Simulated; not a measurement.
# ScAgSn: a Sn atom hops into a vacancy

One Sn atom is taken out of a 1×1×2 supercell of ScAgSn. How high is the barrier for its neighbour Sn8, 4.35 Å away, to move into the hole? The program relaxes both ends, then the band.

Method: DFT PBE, plane waves, PAW, scalar-relativistic, no spin polarisation.

### Step 1. The structure to begin with

The cell holds 17 atoms (Ag6Sc6Sn5): a = 7.167 Å, b = 7.167 Å, c = 8.783 Å, α = 90.00°, β = 90.00°, γ = 60.00°.

The empty site lies at (-0.02, 4.15, 4.37) Å, and Sn8 starts at (0.00, 4.11, 0.02) Å. All atoms were shaken by about 0.02 Å to break the symmetry.

As a file:

```xyz
17
Lattice="3.5837 6.2072 0.0000 -3.5837 6.2072 0.0000 0.0000 0.0000 8.7828" Properties=species:S:1:pos:R:3 pbc="T T T"
Sc    0.4202    6.2195    2.1913
Sc    1.5287    2.7267    2.1961
Sc   -2.0013    3.4803    2.2413
Ag   -1.8735    6.1917   -0.0268
Ag    2.7018    4.6698    0.0137
Ag   -0.8622    1.5106    0.0378
Sn    0.0316    8.2839    0.0103
Sn    0.0012    4.1145    0.0191
Sn   -0.0012   -0.0112    2.1892
Sc    0.4021    6.1979    6.5845
Sc    1.5760    2.7180    6.6094
Sc   -2.0250    3.4904    6.5900
Ag   -1.8601    6.1990    4.4058
Ag    2.7296    4.7106    4.4032
Ag   -0.8558    1.5263    4.4278
Sn    0.0007    8.2578    4.3864
Sn    0.0271   -0.0132    6.6037
```

### Step 2. The band

crystal.atoms is the first end and neb.final_atoms the second, which differs in Sn8 alone.

Input file input.yaml:

```yaml
crystal:
  lattice:
    - [3.58374438, 6.20722736, 0.0]
    - [-3.583745, 6.20722771, 0.0]
    - [0.0, 0.0, 8.782758]
  atoms:
    - { symbol: Sc, position: [0.55961192, 0.442359, 0.2495029] }
    - { symbol: Sc, position: [0.43291918, 0.00635758, 0.25004133] }
    - { symbol: Sc, position: [0.00111691, 0.55956741, 0.25518946] }
    - { symbol: Ag, position: [0.23736174, 0.76013635, -0.00304625] }
    - { symbol: Ag, position: [0.75311645, -0.00080052, 0.00155555] }
    - { symbol: Ag, position: [0.0013821, 0.24197776, 0.00430149] }
    - { symbol: Sn, position: [0.67168539, 0.66287828, 0.00117152] }
    - { symbol: Sn, position: [0.3315985, 0.33125792, 0.00217293] }
    - { symbol: Sn, position: [-0.00107437, -0.00072981, 0.2492597] }
    - { symbol: Sc, position: [0.55535019, 0.44314392, 0.74970211] }
    - { symbol: Sc, position: [0.4388179, -0.00093764, 0.75254165] }
    - { symbol: Sc, position: [-0.00137998, 0.56368452, 0.75033793] }
    - { symbol: Ag, position: [0.2398176, 0.75886346, 0.50164056] }
    - { symbol: Ag, position: [0.76028211, -0.00139042, 0.50134321] }
    - { symbol: Ag, position: [0.0035356, 0.24234862, 0.50414754] }
    - { symbol: Sn, position: [0.66527807, 0.66506907, 0.49942863] }
    - { symbol: Sn, position: [0.00271972, -0.00483892, 0.75188817] }
kpoints:
  mp_grid: { grid: [2, 2, 2] }
magnetization:
  spin_polarized: false
scf:
  occupations: { method: fermi_dirac, width: 0.1 }
hamiltonian:
  pseudopotentials: { kind: paw }
  xc: pbe
basis:
  ecutwfc: 420
neb:
  images: 3
  relax_end_points: true
  climbing: true
  f_tol: 0.1
  max_iterations: 40
  order_check: false
  final_atoms:
    - { symbol: Sc, position: [0.55961192, 0.442359, 0.2495029] }
    - { symbol: Sc, position: [0.43291918, 0.00635758, 0.25004133] }
    - { symbol: Sc, position: [0.00111691, 0.55956741, 0.25518946] }
    - { symbol: Ag, position: [0.23736174, 0.76013635, -0.00304625] }
    - { symbol: Ag, position: [0.75311645, -0.00080052, 0.00155555] }
    - { symbol: Ag, position: [0.0013821, 0.24197776, 0.00430149] }
    - { symbol: Sn, position: [0.67168539, 0.66287828, 0.00117152] }
    - { symbol: Sn, position: [0.33145493, 0.33685791, 0.49738655] }
    - { symbol: Sn, position: [-0.00107437, -0.00072981, 0.2492597] }
    - { symbol: Sc, position: [0.55535019, 0.44314392, 0.74970211] }
    - { symbol: Sc, position: [0.4388179, -0.00093764, 0.75254165] }
    - { symbol: Sc, position: [-0.00137998, 0.56368452, 0.75033793] }
    - { symbol: Ag, position: [0.2398176, 0.75886346, 0.50164056] }
    - { symbol: Ag, position: [0.76028211, -0.00139042, 0.50134321] }
    - { symbol: Ag, position: [0.0035356, 0.24234862, 0.50414754] }
    - { symbol: Sn, position: [0.66527807, 0.66506907, 0.49942863] }
    - { symbol: Sn, position: [0.00271972, -0.00483892, 0.75188817] }
```

Run with:

```
$ dft run input.yaml --threads 4 --pin off --max-ram 8192MiB --backend cpu --events-out ev --progress --plain --runs-dir out
```

What it wrote (excerpt; [...] marks lines left out):

```text
Warning: neb: disabling space-group detection — the band's intermediate images generally break the endpoint symmetry, so no spatial operation reduces the k-mesh or symmetrises the density, except that a semilocal band can use its path's symmetry ahead of convergence; time reversal is [...]
Warning: RAYON_NUM_THREADS=4 ignored (pool sized by the plan → 4); use --threads N
[...]
Pseudopotentials: kind: paw
Pseudopotential: Sc, paw, valence charge 11, recommended cutoff 420 eV (normal), Sc.paw
Pseudopotential: Ag, paw, valence charge 19, recommended cutoff 420 eV (normal), Ag.paw
Pseudopotential: Sn, paw, valence charge 14, recommended cutoff 420 eV (normal), Sn.paw
Functional definition: PBE
[...]
parallel-image band execution: 3 concurrent image workers
NEB image 0
Crystal: 17 atoms, lattice volume = 390.747 Å³
Basis set: ecut = 420 eV, 7583 PW (Γ), exchange–correlation on 96×96×120 points (8 copies of the dense FFT grid, shifted against one another)
Bands: 150, of which v1, the nominal top of the filled ones, is band 125 counted from 1 (124 counted from 0)
Symmetry: 1 space group operations
k-points: 8
[...]
SCF iter   1: F=—  HF=-88484.599636 eV  |F-HF|=—  |Δ(HF+E_count)|=         —  Δρ=2.41e-3  dr2=3.52e-2  ethr=1.77e-3  ⟨swp⟩=6.0  Hψ=4254  notcnv=0
[...]
NSCF: frozen V_eff on 8 k-points
NEB image 4
[...]
NSCF: frozen V_eff on 8 k-points
NEB end point (image 0): max|allowed force component| = 5.844e-1 eV/Å (the criterion of neb.relax_end_points is 2.000e-2)
NEB end point (image 4): max|allowed force component| = 7.752e-1 eV/Å (the criterion of neb.relax_end_points is 2.000e-2)
NEB image 0, for its relaxation
[...]
NEB image 0, for its relaxation
[...]
NEB image 0, for its relaxation
[...]
NEB image 0, for its relaxation
[...]
NEB image 0, for its relaxation
SCF iter   1: F=—  HF=-88485.156906 eV  |F-HF|=—  |Δ(HF+E_count)|=         —  Δρ=7.09e-3  dr2=3.78e-1  ethr=1.11e-3  ⟨swp⟩=8.2  Hψ=3737  notcnv=0
```

### Step 3. The log goes on

Output, continued (excerpt; [...] marks lines left out):

```text
[...]
SCF iter   2: F=—  HF=-88485.091642 eV  |F-HF|=—  |Δ(HF+E_count)|=   6.53e-2  Δρ=3.91e-3  dr2=1.45e-1  ethr=1.51e-4  ⟨swp⟩=2.0  Hψ=1562  notcnv=0
[...]
NEB image 0, for its relaxation
[...]
NEB image 0, for its relaxation
[...]
NEB image 0, for its relaxation
[...]
NEB image 0
[...]
NSCF: frozen V_eff on 8 k-points
NEB end point (image 0): relaxed in 64 SCF iterations, 0.474316 eV lower, largest move of an atom 0.824 Å; not tested for a saddle point
NEB image 4, for its relaxation
[...]
NEB image 4, for its relaxation
[...]
NEB image 4, for its relaxation
[...]
NEB image 4, for its relaxation
[...]
NEB image 4, for its relaxation
[...]
NEB image 4, for its relaxation
SCF iter   1: F=—  HF=-88485.089253 eV  |F-HF|=—  |Δ(HF+E_count)|=         —  Δρ=3.56e-3  dr2=7.69e-2  ethr=3.96e-4  ⟨swp⟩=8.4  Hψ=3494  notcnv=0
[...]
```

### Step 4. More of the same log

Output, continued (excerpt; [...] marks lines left out):

```text
SCF iter   2: F=—  HF=-88485.074375 eV  |F-HF|=—  |Δ(HF+E_count)|=   1.49e-2  Δρ=1.96e-3  dr2=2.56e-2  ethr=3.08e-5  ⟨swp⟩=2.0  Hψ=1540  notcnv=0
[...]
NEB image 4, for its relaxation
[...]
NEB image 4, for its relaxation
[...]
NEB image 4
[...]
NSCF: frozen V_eff on 8 k-points
NEB end point (image 4): relaxed in 66 SCF iterations, 0.467889 eV lower, largest move of an atom 0.823 Å; not tested for a saddle point
NEB image 1
[...]
NEB image 2
[...]
NEB image 3
[...]
SCF iter   9: F=-88481.316077 eV  HF=-88481.316077 eV  |F-HF|=4.69e-9  |Δ(HF+E_count)|=   1.27e-8  Δρ=1.33e-6  dr2=1.11e-8  ethr=4.00e-11  ⟨swp⟩=4.0  Hψ=3648  notcnv=0
[...]
NEB iter   1: max|band force component| = 9.401e0 eV/Å  barrier→ = 9.8225 eV  barrier← = 9.8224 eV  Δτ_max = 0.2000 Å  (57 SCF iters)
[...]
    - { symbol: Sn, position: [0.6658147452949416, 0.6669732718184259, -0.020366801881117433] }
    - { symbol: Sn, position: [0.3324777607985875, 0.333630723584895, 0.250808288465964] }
    - { symbol: Sn, position: [-0.0008570370076498048, 0.0002988130329365793, 0.2505327103428261] }
    - { symbol: Sc, position: [0.5520918516154968, 0.4263013801234338, 0.7509558953244424] }
    - { symbol: Sc, position: [0.42514352240500275, 0.021362446149017805, 0.750957097328765] }
    - { symbol: Sc, position: [0.020207167679461846, 0.5532359338743172, 0.7509535284384276] }
    - { symbol: Ag, position: [0.25582574744154285, 0.6901251922914653, 0.49457111128907555] }
    - { symbol: Ag, position: [0.6889830399318895, 0.05378174335681041, 0.4945747877189215] }
    - { symbol: Ag, position: [0.05258762481740925, 0.25698761164411726, 0.4945839890382121] }
    - { symbol: Sn, position: [0.6658091327406114, 0.6669724605512357, 0.5225042989450344] }
    - { symbol: Sn, position: [-0.0008460552409908593, 0.00028036892128093617, 0.751792625313272] }
```

It took 4.4 min on 4 threads of Arm Neoverse V2, shared host; peak memory 2.5 GiB.

### Step 5. The band, image by image

The 3 inner images lie between the fixed ends 0 and 4. Energy is taken from image 0, and the path length is the program's own coordinate along the band.

| image | path (Å) | energy (eV) | Sn8 x y z (Å) | band force (eV/Å) |
| --- | --- | --- | --- | --- |
| 0 | 0.000 | 0.0000 | 0.00 4.13 0.01 | - |
| 1 | 1.411 | 1.5536 | 0.00 4.13 0.94 | 0.041 |
| 2* | 2.823 | 3.4775 | 0.00 4.13 2.20 | 0.034 |
| 3 | 4.234 | 1.5463 | 0.00 4.14 3.47 | 0.042 |
| 4 | 5.645 | 0.0001 | 0.00 4.14 4.40 | - |

The star marks the climbing image.

image, energy (eV) and a bar:
```
        0      0.000 
        1      1.554 #############
        2      3.478 ##############################
        3      1.546 #############
        4      0.000
```

How the highest energy settled:

| iteration | highest image above image 0 (eV) | largest band force (eV/Å) |
| --- | --- | --- |
| 1 | 9.8225 | 9.401 |
| 2 | 5.6139 | 4.393 |
| 3 | 3.9318 | 1.622 |
| 4 | 3.5387 | 0.441 |
| 5 | 3.4828 | 0.121 |
| 6 | 3.4775 | 0.042 |

The band as a trajectory file:

```xyz
17
Lattice="3.584 6.207 0.000 -3.584 6.207 0.000 0.000 0.000 8.783" Properties=species:S:1:pos:R:3 pbc="T T T" image=0 dE=0.0000
Sc    0.526    6.239    2.142
Sc    1.555    2.623    2.142
Sc   -2.091    3.539    2.143
Ag   -1.907    6.217    0.011
Ag    2.752    4.741    0.011
Ag   -0.855    1.444    0.011
Sn   -0.004    8.272    0.011
Sn   -0.004    4.134    0.011
Sn   -0.003   -0.005    2.552
Sc    0.526    6.239    6.662
Sc    1.555    2.623    6.662
Sc   -2.091    3.540    6.662
Ag   -1.290    5.624    4.402
Ag    1.932    4.503    4.402
Ag   -0.653    2.271    4.402
Sn   -0.004    8.272    4.402
Sn   -0.003   -0.005    6.252
17
Lattice="3.584 6.207 0.000 -3.584 6.207 0.000 0.000 0.000 8.783" Properties=species:S:1:pos:R:3 pbc="T T T" image=1 dE=1.5536
Sc    0.706    6.543    2.261
Sc    1.727    2.315    2.261
Sc   -2.445    3.544    2.261
Ag   -1.740    6.038   -0.023
Ag    2.513    4.686   -0.023
Ag   -0.785    1.679   -0.023
Sn   -0.004    8.272   -0.090
Sn   -0.004    4.134    0.938
Sn   -0.004   -0.004    2.295
Sc    0.458    6.083    6.669
Sc    1.453    2.760    6.669
Sc   -1.922    3.560    6.669
Ag   -1.531    5.869    4.350
Ag    2.262    4.590    4.350
Ag   -0.742    1.944    4.350
Sn   -0.004    8.272    4.584
Sn   -0.004   -0.004    6.471
17
Lattice="3.584 6.207 0.000 -3.584 6.207 0.000 0.000 0.000 8.783" Properties=species:S:1:pos:R:3 pbc="T T T" image=2 dE=3.4775
Sc    0.854    6.735    2.206
Sc    1.819    2.091    2.206
Sc   -2.685    3.578    2.206
Ag   -1.547    5.868    0.069
Ag    2.268    4.604    0.069
Ag   -0.734    1.932    0.069
Sn   -0.004    8.273   -0.179
Sn   -0.004    4.135    2.203
Sn   -0.004   -0.003    2.200
Sc    0.451    6.073    6.595
Sc    1.447    2.772    6.595
Sc   -1.910    3.559    6.595
Ag   -1.556    5.872    4.344
Ag    2.276    4.611    4.344
Ag   -0.733    1.922    4.344
Sn   -0.004    8.273    4.589
Sn   -0.004   -0.004    6.603
17
Lattice="3.584 6.207 0.000 -3.584 6.207 0.000 0.000 0.000 8.783" Properties=species:S:1:pos:R:3 pbc="T T T" image=3 dE=1.5463
Sc    0.706    6.544    2.151
Sc    1.727    2.315    2.151
Sc   -2.446    3.546    2.151
Ag   -1.523    5.864    0.063
Ag    2.252    4.586    0.063
Ag   -0.743    1.955    0.063
Sn   -0.004    8.273   -0.174
Sn   -0.004    4.135    3.472
Sn   -0.004   -0.003    2.109
Sc    0.458    6.084    6.522
Sc    1.452    2.760    6.522
Sc   -1.923    3.561    6.522
Ag   -1.745    6.040    4.433
Ag    2.515    4.690    4.433
Ag   -0.784    1.676    4.434
Sn   -0.004    8.273    4.500
Sn   -0.004   -0.003    6.730
17
Lattice="3.584 6.207 0.000 -3.584 6.207 0.000 0.000 0.000 8.783" Properties=species:S:1:pos:R:3 pbc="T T T" image=4 dE=0.0001
Sc    0.526    6.242    2.271
Sc    1.555    2.623    2.270
Sc   -2.094    3.542    2.270
Ag   -1.284    5.618    0.009
Ag    1.919    4.504    0.008
Ag   -0.649    2.285    0.007
Sn   -0.006    8.273    0.009
Sn   -0.004    4.135    4.400
Sn   -0.004   -0.002    1.853
Sc    0.525    6.242    6.530
Sc    1.554    2.624    6.530
Sc   -2.094    3.542    6.531
Ag   -1.909    6.219    4.398
Ag    2.750    4.743    4.399
Ag   -0.856    1.445    4.400
Sn   -0.005    8.274    4.401
Sn   -0.005   -0.002    6.948
```

### Step 6. Results

```
                    quantity                                                                   value
      relaxation of the ends  0.474 eV lower, moves up to 0.82 Å; 0.468 eV lower, moves up to 0.82 Å
            barrier forwards                                                                 3.48 eV
           barrier backwards                                                                 3.48 eV
second end relative to first                                                                0.000 eV
               highest image                                                   2 of 0 to 4, climbing
             band iterations                                                                       6
```

The barrier from the first end is 3.48 eV, 135 times kT at 300 K; with a typical attempt rate of 10^13 per second that is roughly 10^-45 events a second. Both ends agree in energy to 1 meV. The input switches the test of curvatures off, so the top was not shown to be a first-order saddle. The top still moved by 5 meV in the last iteration, which bounds the digits to trust. In 17 atoms the vacancy feels its images, and neither cell size nor mesh was tested. The k-mesh is coarse for this cell.
